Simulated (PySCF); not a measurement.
# C₃H₅BrSi: core binding energies at several levels of theory, part 2 of 3

PySCF 2.14.0. Atoms count from 0. Earlier steps stand in the parts before.

## Step 6: Core holes by ΔSCF: PBE, X2C

The job: settings as JSON, then the geometry in Å.

```
{"job": {"kind": "xps", "xc": "PBE"}, "charge": 0, "multiplicity": 1}
C      1.773021     0.908278    -1.480150
C      1.189296     0.515778    -0.487014
Si     0.288829    -0.072627     0.994552
C     -1.511797    -0.341416     0.600715
Br     1.193058    -2.006475     1.655181
H      2.292891     1.254679    -2.356135
H      0.490786     0.900921     2.101317
H     -1.964652     0.602061     0.257613
H     -1.616983    -1.091199    -0.197282
H     -2.054659    -0.694674     1.489862
```

Level: delta-SCF UKS PBE, pcX-2 on the ionised atom, pcseg-1 elsewhere, spin-free X2C.

Log:

```text
ground state, core basis on atom 0 (C), 143 functions
  cycle   1  E = -3005.28245819  |g| = 5.66e-01
  cycle   2  E = -3005.19085119  |g| = 7.90e-01
  cycle   3  E = -3005.36464451  |g| = 1.34e-01
  cycle   4  E = -3005.36692726  |g| = 9.65e-02
  cycle   5  E = -3005.36933095  |g| = 1.80e-02
  cycle   6  E = -3005.36942902  |g| = 3.91e-03
  cycle   7  E = -3005.36943513  |g| = 1.13e-03
  cycle   8  E = -3005.36943340  |g| = 1.54e-04
  E(ground) = -3005.37244028 Eh
hole in C 1s of atom 0
  cycle   1  E = -2994.14239835  |g| = 1.52e+00
  cycle   2  E = -2988.64796995  |g| = 2.77e+00
  cycle   3  E = -2993.93948117  |g| = 1.05e+00
  cycle   4  E = -2994.32661040  |g| = 8.91e-01
  cycle   5  E = -2994.65213724  |g| = 3.60e-01
  cycle   6  E = -2994.71150143  |g| = 8.47e-02
  cycle   7  E = -2994.71533972  |g| = 4.11e-02
  cycle   8  E = -2994.71651046  |g| = 1.46e-02
  cycle   9  E = -2994.71662158  |g| = 5.26e-03
  cycle  10  E = -2994.71664695  |g| = 1.70e-03
  cycle  11  E = -2994.71665023  |g| = 7.90e-04
  cycle  12  E = -2994.71664928  |g| = 3.49e-04
  E(ion) = -2994.71962303 Eh   <S^2> = 0.7830   hole on atom = 1.000   binding energy = 289.878 eV
ground state, core basis on atom 1 (C), 143 functions
  cycle   1  E = -3005.37006153  |g| = 7.74e-02
  cycle   2  E = -3005.36746445  |g| = 1.04e-01
  cycle   3  E = -3005.36845599  |g| = 8.35e-02
  cycle   4  E = -3005.37028765  |g| = 6.70e-03
  cycle   5  E = -3005.37029786  |g| = 3.21e-04
  E(ground) = -3005.37331880 Eh
hole in C 1s of atom 1
  cycle   1  E = -2994.15765471  |g| = 1.53e+00
  cycle   2  E = -2987.80985553  |g| = 2.87e+00
  cycle   3  E = -2993.62234769  |g| = 1.17e+00
  cycle   4  E = -2994.54465267  |g| = 6.18e-01
  cycle   5  E = -2994.59223738  |g| = 5.12e-01
  cycle   6  E = -2994.71788315  |g| = 9.73e-02
  cycle   7  E = -2994.72490760  |g| = 3.25e-02
  cycle   8  E = -2994.72551296  |g| = 1.55e-02
  cycle   9  E = -2994.72565959  |g| = 4.08e-03
  cycle  10  E = -2994.72566829  |g| = 1.36e-03
  cycle  11  E = -2994.72567604  |g| = 7.74e-04
  cycle  12  E = -2994.72567865  |g| = 3.39e-04
  E(ion) = -2994.72866624 Eh   <S^2> = 0.7834   hole on atom = 1.000   binding energy = 289.656 eV
ground state, core basis on atom 2 (Si), 154 functions
  cycle   1  E = -3005.43550177  |g| = 2.69e-01
  cycle   2  E = -3005.43536788  |g| = 5.47e-02
  cycle   3  E = -3005.43507296  |g| = 5.56e-02
  cycle   4  E = -3005.43580323  |g| = 1.04e-02
  cycle   5  E = -3005.43583825  |g| = 3.70e-03
  cycle   6  E = -3005.43584422  |g| = 1.29e-03
  cycle   7  E = -3005.43584232  |g| = 2.25e-04
  E(ground) = -3005.43968469 Eh
hole in Si 1s of atom 2
  cycle   1  E = -2936.56910038  |g| = 4.42e+00
  cycle   2  E = -2935.37150270  |g| = 2.80e+00
  cycle   3  E = -2935.48529042  |g| = 1.79e+00
  cycle   4  E = -2937.15675234  |g| = 9.34e-01
  cycle   5  E = -2937.49327293  |g| = 5.50e-01
  cycle   6  E = -2937.65420288  |g| = 1.03e-01
  cycle   7  E = -2937.65933413  |g| = 5.94e-02
  cycle   8  E = -2937.66175218  |g| = 1.22e-02
  cycle   9  E = -2937.66182678  |g| = 3.70e-03
  cycle  10  E = -2937.66183334  |g| = 1.00e-03
  cycle  11  E = -2937.66183337  |g| = 5.17e-04
  cycle  12  E = -2937.66183402  |g| = 1.42e-04
  E(ion) = -2937.66566476 Eh   <S^2> = 0.7514   hole on atom = 1.000   binding energy = 1844.225 eV
hole in Si 2p of atom 2
  cycle   1  E = -3001.15732541  |g| = 1.24e+00
  cycle   2  E = -3000.06679264  |g| = 1.79e+00
  cycle   3  E = -3001.05212119  |g| = 8.70e-01
  cycle   4  E = -3001.40533046  |g| = 4.15e-01
  cycle   5  E = -3001.47818946  |g| = 1.76e-01
  cycle   6  E = -3001.49547123  |g| = 3.59e-02
  cycle   7  E = -3001.49626736  |g| = 1.11e-02
  cycle   8  E = -3001.49634474  |g| = 2.06e-03
  cycle   9  E = -3001.49634733  |g| = 5.57e-04
  cycle  10  E = -3001.49634833  |g| = 1.87e-04
  E(ion) = -3001.50020785 Eh   <S^2> = 0.7520   hole on atom = 1.002   binding energy = 107.199 eV
  2p3/2 = 106.918 eV   2p1/2 = 107.548 eV
ground state, core basis on atom 3 (C), 143 functions
  cycle   1  E = -3005.36609216  |g| = 7.26e-02
  cycle   2  E = -3005.36600694  |g| = 2.36e-02
  cycle   3  E = -3005.36587753  |g| = 3.12e-02
  cycle   4  E = -3005.36615808  |g| = 8.01e-03
  cycle   5  E = -3005.36617393  |g| = 2.09e-03
  cycle   6  E = -3005.36617443  |g| = 2.69e-04
  E(ground) = -3005.36929911 Eh
hole in C 1s of atom 3
  cycle   1  E = -2994.15441984  |g| = 1.52e+00
  cycle   2  E = -2993.09334806  |g| = 2.04e+00
  cycle   3  E = -2994.58599368  |g| = 4.96e-01
  cycle   4  E = -2994.47782565  |g| = 6.37e-01
  cycle   5  E = -2994.70933050  |g| = 1.35e-01
  cycle   6  E = -2994.71811017  |g| = 4.32e-02
  cycle   7  E = -2994.71929329  |g| = 8.64e-03
  cycle   8  E = -2994.71933690  |g| = 3.30e-03
  cycle   9  E = -2994.71934129  |g| = 8.85e-04
  cycle  10  E = -2994.71934157  |g| = 2.12e-04
  E(ion) = -2994.72237508 Eh   <S^2> = 0.7604   hole on atom = 1.000   binding energy = 289.718 eV
```

Wall time 20 s (1 thread of Arm Neoverse V1, shared host); peak memory 0.5 GiB.

Binding energies by hole, beside the orbital energy of the ground state; the difference holds orbital relaxation and, for a density functional, its self-interaction error:

| hole | stands for | environment | ΔSCF (eV; 2p as the shell's mean) | −ε (eV) | ⟨S²⟩ |
| --- | --- | --- | --- | --- | --- |
| C1s on C0 | C0 | terminal alkyne carbon | 289.88 | 269.6 | 0.783 |
| C1s on C1 | C1 | alkyne carbon | 289.66 | 269.2 | 0.783 |
| Si1s on Si2 | Si2 | silicon bonded to 2 C, Br, H | 1844.23 | 1784.6 | 0.751 |
| Si2p on Si2 | Si2 | silicon bonded to 2 C, Br, H | 107.13 | 95.1 | 0.752 |
| C1s on C3 | C3 | methyl carbon bonded to Si | 289.72 | 269.2 | 0.760 |

With the spin-orbit splitting: Si2 2p3/2 106.92, 2p1/2 107.55 eV. The table gives each 2p level as the mean over the whole 2p shell (two parts 2p3/2, one part 2p1/2), which differs a little from the single hole in the log.

## Step 7: Core-electron binding energies: HF, X2C

Same as in step 6 but for these lines:

```diff
@@ -1,2 +1,2 @@
-{"job": {"kind": "xps", "xc": "PBE"}, "charge": 0, "multiplicity": 1}
+{"job": {"kind": "xps", "xc": "HF"}, "charge": 0, "multiplicity": 1}
 C      1.773021     0.908278    -1.480150
```

Level: delta-SCF UKS HF, pcX-2 on the ionised atom, pcseg-1 elsewhere, spin-free X2C.

Log:

```text
ground state, core basis on atom 0 (C), 143 functions
  cycle   1  E = -3002.84827318  |g| = 3.95e-01
  cycle   2  E = -3002.90553580  |g| = 1.32e-01
  cycle   3  E = -3002.91156709  |g| = 4.49e-02
  cycle   4  E = -3002.91235072  |g| = 1.30e-02
  cycle   5  E = -3002.91239638  |g| = 4.38e-03
  cycle   6  E = -3002.91240259  |g| = 7.91e-04
  cycle   7  E = -3002.91240302  |g| = 3.21e-04
  E(ground) = -3002.91240302 Eh
hole in C 1s of atom 0
  cycle   1  E = -2991.64984193  |g| = 1.48e+00
  cycle   2  E = -2991.88684536  |g| = 9.75e-01
  cycle   3  E = -2992.20070409  |g| = 2.14e-01
  cycle   4  E = -2992.22093651  |g| = 5.79e-02
  cycle   5  E = -2992.22358084  |g| = 2.83e-02
  cycle   6  E = -2992.22601346  |g| = 2.59e-02
  cycle   7  E = -2992.22943719  |g| = 2.36e-02
  cycle   8  E = -2992.23645436  |g| = 1.65e-02
  cycle   9  E = -2992.23679075  |g| = 4.71e-03
  cycle  10  E = -2992.23685290  |g| = 2.62e-03
  cycle  11  E = -2992.23686504  |g| = 1.77e-03
  cycle  12  E = -2992.23687946  |g| = 1.43e-04
  E(ion) = -2992.23687946 Eh   <S^2> = 1.2469   hole on atom = 1.000   binding energy = 290.496 eV
ground state, core basis on atom 1 (C), 143 functions
  cycle   1  E = -3002.91436240  |g| = 2.79e-02
  cycle   2  E = -3002.91444319  |g| = 9.53e-03
  cycle   3  E = -3002.91445932  |g| = 5.94e-03
  cycle   4  E = -3002.91446783  |g| = 3.55e-04
  E(ground) = -3002.91446783 Eh
hole in C 1s of atom 1
  cycle   1  E = -2991.67751770  |g| = 1.49e+00
  cycle   2  E = -2991.88980307  |g| = 9.86e-01
  cycle   3  E = -2992.21839097  |g| = 2.30e-01
  cycle   4  E = -2992.24105862  |g| = 5.07e-02
  cycle   5  E = -2992.24327539  |g| = 2.68e-02
  cycle   6  E = -2992.24546331  |g| = 2.49e-02
  cycle   7  E = -2992.24878389  |g| = 2.28e-02
  cycle   8  E = -2992.25560230  |g| = 1.58e-02
  cycle   9  E = -2992.25606912  |g| = 3.08e-03
  cycle  10  E = -2992.25610248  |g| = 1.36e-03
  cycle  11  E = -2992.25609684  |g| = 1.47e-03
  cycle  12  E = -2992.25610209  |g| = 9.97e-04
  cycle  13  E = -2992.25610661  |g| = 1.06e-04
  E(ion) = -2992.25610661 Eh   <S^2> = 1.2386   hole on atom = 1.000   binding energy = 290.029 eV
ground state, core basis on atom 2 (Si), 154 functions
  cycle   1  E = -3002.98053852  |g| = 7.43e-02
  cycle   2  E = -3002.98080190  |g| = 9.05e-03
  cycle   3  E = -3002.98081941  |g| = 3.30e-03
  cycle   4  E = -3002.98082238  |g| = 1.01e-03
  cycle   5  E = -3002.98082278  |g| = 4.87e-04
  E(ground) = -3002.98082278 Eh
hole in Si 1s of atom 2
  cycle   1  E = -2933.98358854  |g| = 4.32e+00
  cycle   2  E = -2934.86139371  |g| = 1.07e+00
  cycle   3  E = -2935.01288981  |g| = 2.27e-01
  cycle   4  E = -2935.03529818  |g| = 9.42e-02
  cycle   5  E = -2935.03999162  |g| = 1.54e-02
  cycle   6  E = -2935.04014848  |g| = 4.75e-03
  cycle   7  E = -2935.04018866  |g| = 2.02e-03
  cycle   8  E = -2935.04020035  |g| = 1.19e-03
  cycle   9  E = -2935.04020560  |g| = 8.39e-04
  cycle  10  E = -2935.04020893  |g| = 6.79e-04
  cycle  11  E = -2935.04021131  |g| = 6.35e-04
  cycle  12  E = -2935.04021408  |g| = 6.07e-04
  cycle  13  E = -2935.04022164  |g| = 5.38e-04
  cycle  14  E = -2935.04023318  |g| = 4.07e-04
  E(ion) = -2935.04023318 Eh   <S^2> = 0.7577   hole on atom = 1.000   binding energy = 1848.758 eV
hole in Si 2p of atom 2
  cycle   1  E = -2998.69883807  |g| = 1.21e+00
  cycle   2  E = -2998.93928096  |g| = 5.03e-01
  cycle   3  E = -2999.01804966  |g| = 1.24e-01
  cycle   4  E = -2999.02585807  |g| = 3.58e-02
  cycle   5  E = -2999.02668251  |g| = 1.13e-02
  cycle   6  E = -2999.02682881  |g| = 5.35e-03
  cycle   7  E = -2999.02691365  |g| = 2.78e-03
  cycle   8  E = -2999.02694297  |g| = 1.68e-03
  cycle   9  E = -2999.02694972  |g| = 1.06e-03
  cycle  10  E = -2999.02695218  |g| = 7.10e-04
  cycle  11  E = -2999.02695401  |g| = 6.58e-04
  cycle  12  E = -2999.02695598  |g| = 6.35e-04
  cycle  13  E = -2999.02696098  |g| = 5.90e-04
  cycle  14  E = -2999.02697133  |g| = 4.96e-04
  E(ion) = -2999.02697133 Eh   <S^2> = 0.7669   hole on atom = 1.002   binding energy = 107.590 eV
  2p3/2 = 107.369 eV   2p1/2 = 107.964 eV
ground state, core basis on atom 3 (C), 143 functions
  cycle   1  E = -3002.90898620  |g| = 2.54e-02
  cycle   2  E = -3002.90907056  |g| = 3.71e-03
  cycle   3  E = -3002.90907542  |g| = 1.69e-03
  cycle   4  E = -3002.90907631  |g| = 5.81e-04
  cycle   5  E = -3002.90907644  |g| = 2.00e-04
  E(ground) = -3002.90907644 Eh
hole in C 1s of atom 3
  cycle   1  E = -2991.67624169  |g| = 1.49e+00
  cycle   2  E = -2992.04087276  |g| = 7.57e-01
  cycle   3  E = -2992.23087345  |g| = 9.88e-02
  cycle   4  E = -2992.23501754  |g| = 2.52e-02
  cycle   5  E = -2992.23551094  |g| = 1.64e-02
  cycle   6  E = -2992.23589979  |g| = 8.44e-03
  cycle   7  E = -2992.23607079  |g| = 2.67e-03
  cycle   8  E = -2992.23608478  |g| = 9.08e-04
  cycle   9  E = -2992.23608629  |g| = 3.38e-04
  E(ion) = -2992.23608629 Eh   <S^2> = 0.7835   hole on atom = 1.000   binding energy = 290.427 eV
```

It took 34 s on 1 thread of Arm Neoverse V1, shared host; peak memory 0.57 GiB.

Binding energies by hole, beside the orbital energy of the ground state; the difference holds orbital relaxation and, for a density functional, its self-interaction error:

| hole | stands for | environment | ΔSCF (eV; 2p as the shell's mean) | −ε (eV) | ⟨S²⟩ |
| --- | --- | --- | --- | --- | --- |
| C1s on C0 | C0 | terminal alkyne carbon | 290.50 (doubtful) | 306.5 | 1.247 |
| C1s on C1 | C1 | alkyne carbon | 290.03 (doubtful) | 305.8 | 1.239 |
| Si1s on Si2 | Si2 | silicon bonded to 2 C, Br, H | 1848.76 | 1877.5 | 0.758 |
| Si2p on Si2 | Si2 | silicon bonded to 2 C, Br, H | 107.57 | 116.5 | 0.767 |
| C1s on C3 | C3 | methyl carbon bonded to Si | 290.43 | 305.7 | 0.783 |

Doubtful: the ion did not converge, its hole moved, or its ⟨S²⟩ is well above 0.75.

With the spin-orbit splitting: Si2 2p3/2 107.37, 2p1/2 107.96 eV. The table gives each 2p level as the mean over the whole 2p shell (two parts 2p3/2, one part 2p1/2), which differs a little from the single hole in the log.

## Step 8: Core holes by ΔSCF: SCAN, X2C

Same as in step 7 but for these lines:

```diff
@@ -1,2 +1,2 @@
-{"job": {"kind": "xps", "xc": "HF"}, "charge": 0, "multiplicity": 1}
+{"job": {"kind": "xps", "basis": "pcX-1"}, "charge": 0, "multiplicity": 1}
 C      1.773021     0.908278    -1.480150
```

Method: delta-SCF UKS SCAN, pcX-1 on the ionised atom, pcseg-1 elsewhere, spin-free X2C.

Log:

```text
ground state, core basis on atom 0 (C), 122 functions
  cycle   1  E = -3005.87413278  |g| = 5.33e-01
  cycle   2  E = -3005.82913134  |g| = 6.47e-01
  cycle   3  E = -3005.94139125  |g| = 1.94e-01
  cycle   4  E = -3005.95085699  |g| = 5.44e-02
  cycle   5  E = -3005.95166502  |g| = 1.17e-02
  cycle   6  E = -3005.95169982  |g| = 3.19e-03
  cycle   7  E = -3005.95169954  |g| = 1.47e-03
  cycle   8  E = -3005.95170056  |g| = 2.01e-04
  E(ground) = -3006.13331902 Eh
hole in C 1s of atom 0
  cycle   1  E = -2994.68926346  |g| = 1.50e+00
  cycle   2  E = -2989.73510053  |g| = 2.58e+00
  cycle   3  E = -2994.59586880  |g| = 9.68e-01
  cycle   4  E = -2994.96725692  |g| = 7.68e-01
  cycle   5  E = -2995.21806338  |g| = 3.16e-01
  cycle   6  E = -2995.26292603  |g| = 6.80e-02
  cycle   7  E = -2995.26575299  |g| = 3.09e-02
  cycle   8  E = -2995.26659545  |g| = 1.27e-02
  cycle   9  E = -2995.26686607  |g| = 7.94e-03
  cycle  10  E = -2995.26701004  |g| = 4.80e-03
  cycle  11  E = -2995.26706654  |g| = 2.74e-03
  cycle  12  E = -2995.26707804  |g| = 9.75e-04
  cycle  13  E = -2995.26707813  |g| = 3.88e-04
  E(ion) = -2995.44677945 Eh   <S^2> = 0.8520   hole on atom = 1.000   binding energy = 290.796 eV
ground state, core basis on atom 1 (C), 122 functions
  cycle   1  E = -3005.94947520  |g| = 6.56e-02
  cycle   2  E = -3005.94128996  |g| = 1.86e-01
  cycle   3  E = -3005.95046690  |g| = 1.03e-02
  cycle   4  E = -3005.95049393  |g| = 4.08e-03
  cycle   5  E = -3005.95050146  |g| = 8.26e-04
  cycle   6  E = -3005.95049973  |g| = 2.12e-04
  E(ground) = -3006.13206008 Eh
hole in C 1s of atom 1
  cycle   1  E = -2994.70367773  |g| = 1.51e+00
  cycle   2  E = -2988.91719181  |g| = 2.67e+00
  cycle   3  E = -2994.30694112  |g| = 1.10e+00
  cycle   4  E = -2995.12730086  |g| = 5.43e-01
  cycle   5  E = -2995.18022694  |g| = 4.26e-01
  cycle   6  E = -2995.27228613  |g| = 5.31e-02
  cycle   7  E = -2995.27457637  |g| = 2.45e-02
  cycle   8  E = -2995.27519728  |g| = 1.26e-02
  cycle   9  E = -2995.27562255  |g| = 7.85e-03
  cycle  10  E = -2995.27581816  |g| = 4.43e-03
  cycle  11  E = -2995.27586528  |g| = 2.28e-03
  cycle  12  E = -2995.27587475  |g| = 1.17e-03
  cycle  13  E = -2995.27587736  |g| = 4.07e-04
  E(ion) = -2995.45568097 Eh   <S^2> = 0.8620   hole on atom = 1.000   binding energy = 290.519 eV
ground state, core basis on atom 2 (Si), 134 functions
  cycle   1  E = -3006.04514896  |g| = 1.85e-01
  cycle   2  E = -3006.04215554  |g| = 1.17e-01
  cycle   3  E = -3006.03532728  |g| = 1.94e-01
  cycle   4  E = -3006.04567399  |g| = 1.29e-02
  cycle   5  E = -3006.04571367  |g| = 4.08e-03
  cycle   6  E = -3006.04571929  |g| = 4.84e-04
  E(ground) = -3006.18538619 Eh
hole in Si 1s of atom 2
  cycle   1  E = -2937.07199283  |g| = 4.35e+00
  cycle   2  E = -2936.63602291  |g| = 2.34e+00
  cycle   3  E = -2936.68891509  |g| = 1.48e+00
  cycle   4  E = -2937.85203775  |g| = 7.03e-01
  cycle   5  E = -2938.07165453  |g| = 3.27e-01
  cycle   6  E = -2938.13176945  |g| = 6.26e-02
  cycle   7  E = -2938.13403459  |g| = 2.68e-02
  cycle   8  E = -2938.13454088  |g| = 5.99e-03
  cycle   9  E = -2938.13456255  |g| = 1.43e-03
  cycle  10  E = -2938.13456460  |g| = 4.71e-04
  E(ion) = -2938.28106935 Eh   <S^2> = 0.7524   hole on atom = 1.000   binding energy = 1847.771 eV
hole in Si 2p of atom 2
  cycle   1  E = -3001.73018543  |g| = 1.24e+00
  cycle   2  E = -3001.12488180  |g| = 1.42e+00
  cycle   3  E = -3001.71285082  |g| = 7.61e-01
  cycle   4  E = -3002.01523961  |g| = 2.86e-01
  cycle   5  E = -3002.05255350  |g| = 1.10e-01
  cycle   6  E = -3002.05973610  |g| = 2.00e-02
  cycle   7  E = -3002.05997735  |g| = 7.18e-03
  cycle   8  E = -3002.06000881  |g| = 1.95e-03
  cycle   9  E = -3002.06000925  |g| = 4.89e-04
  E(ion) = -3002.20945410 Eh   <S^2> = 0.7519   hole on atom = 1.003   binding energy = 108.191 eV
  2p3/2 = 107.922 eV   2p1/2 = 108.547 eV
ground state, core basis on atom 3 (C), 122 functions
  cycle   1  E = -3005.94822584  |g| = 4.74e-02
  cycle   2  E = -3005.94738137  |g| = 7.02e-02
  cycle   3  E = -3005.94853313  |g| = 3.09e-02
  cycle   4  E = -3005.94878277  |g| = 6.72e-03
  cycle   5  E = -3005.94879551  |g| = 1.36e-03
  cycle   6  E = -3005.94879542  |g| = 3.58e-04
  E(ground) = -3006.12973408 Eh
hole in C 1s of atom 3
  cycle   1  E = -2994.70454379  |g| = 1.50e+00
  cycle   2  E = -2994.06176952  |g| = 1.75e+00
  cycle   3  E = -2995.17567133  |g| = 4.34e-01
  cycle   4  E = -2995.12569486  |g| = 4.93e-01
  cycle   5  E = -2995.26817040  |g| = 8.40e-02
  cycle   6  E = -2995.27155349  |g| = 3.06e-02
  cycle   7  E = -2995.27214715  |g| = 4.36e-03
  cycle   8  E = -2995.27216305  |g| = 2.36e-03
  cycle   9  E = -2995.27216653  |g| = 9.77e-04
  cycle  10  E = -2995.27216563  |g| = 4.15e-04
  E(ion) = -2995.45153758 Eh   <S^2> = 0.7667   hole on atom = 1.000   binding energy = 290.569 eV
```

Wall time 25 s (1 thread of Arm Neoverse V1, shared host); peak memory 0.43 GiB.

Binding energies by hole, beside the orbital energy of the ground state; the difference holds orbital relaxation and, for a density functional, its self-interaction error:

| hole | stands for | environment | ΔSCF (eV; 2p as the shell's mean) | −ε (eV) | ⟨S²⟩ |
| --- | --- | --- | --- | --- | --- |
| C1s on C0 | C0 | terminal alkyne carbon | 290.80 (doubtful) | 274.1 | 0.852 |
| C1s on C1 | C1 | alkyne carbon | 290.52 (doubtful) | 273.7 | 0.862 |
| Si1s on Si2 | Si2 | silicon bonded to 2 C, Br, H | 1847.77 | 1794.7 | 0.752 |
| Si2p on Si2 | Si2 | silicon bonded to 2 C, Br, H | 108.13 | 97.4 | 0.752 |
| C1s on C3 | C3 | methyl carbon bonded to Si | 290.57 | 273.6 | 0.767 |

Doubtful: the ion did not converge, its hole moved, or its ⟨S²⟩ is well above 0.75.

With the spin-orbit splitting: Si2 2p3/2 107.92, 2p1/2 108.55 eV. The table gives each 2p level as the mean over the whole 2p shell (two parts 2p3/2, one part 2p1/2), which differs a little from the single hole in the log.

[end of part 2 of 3]
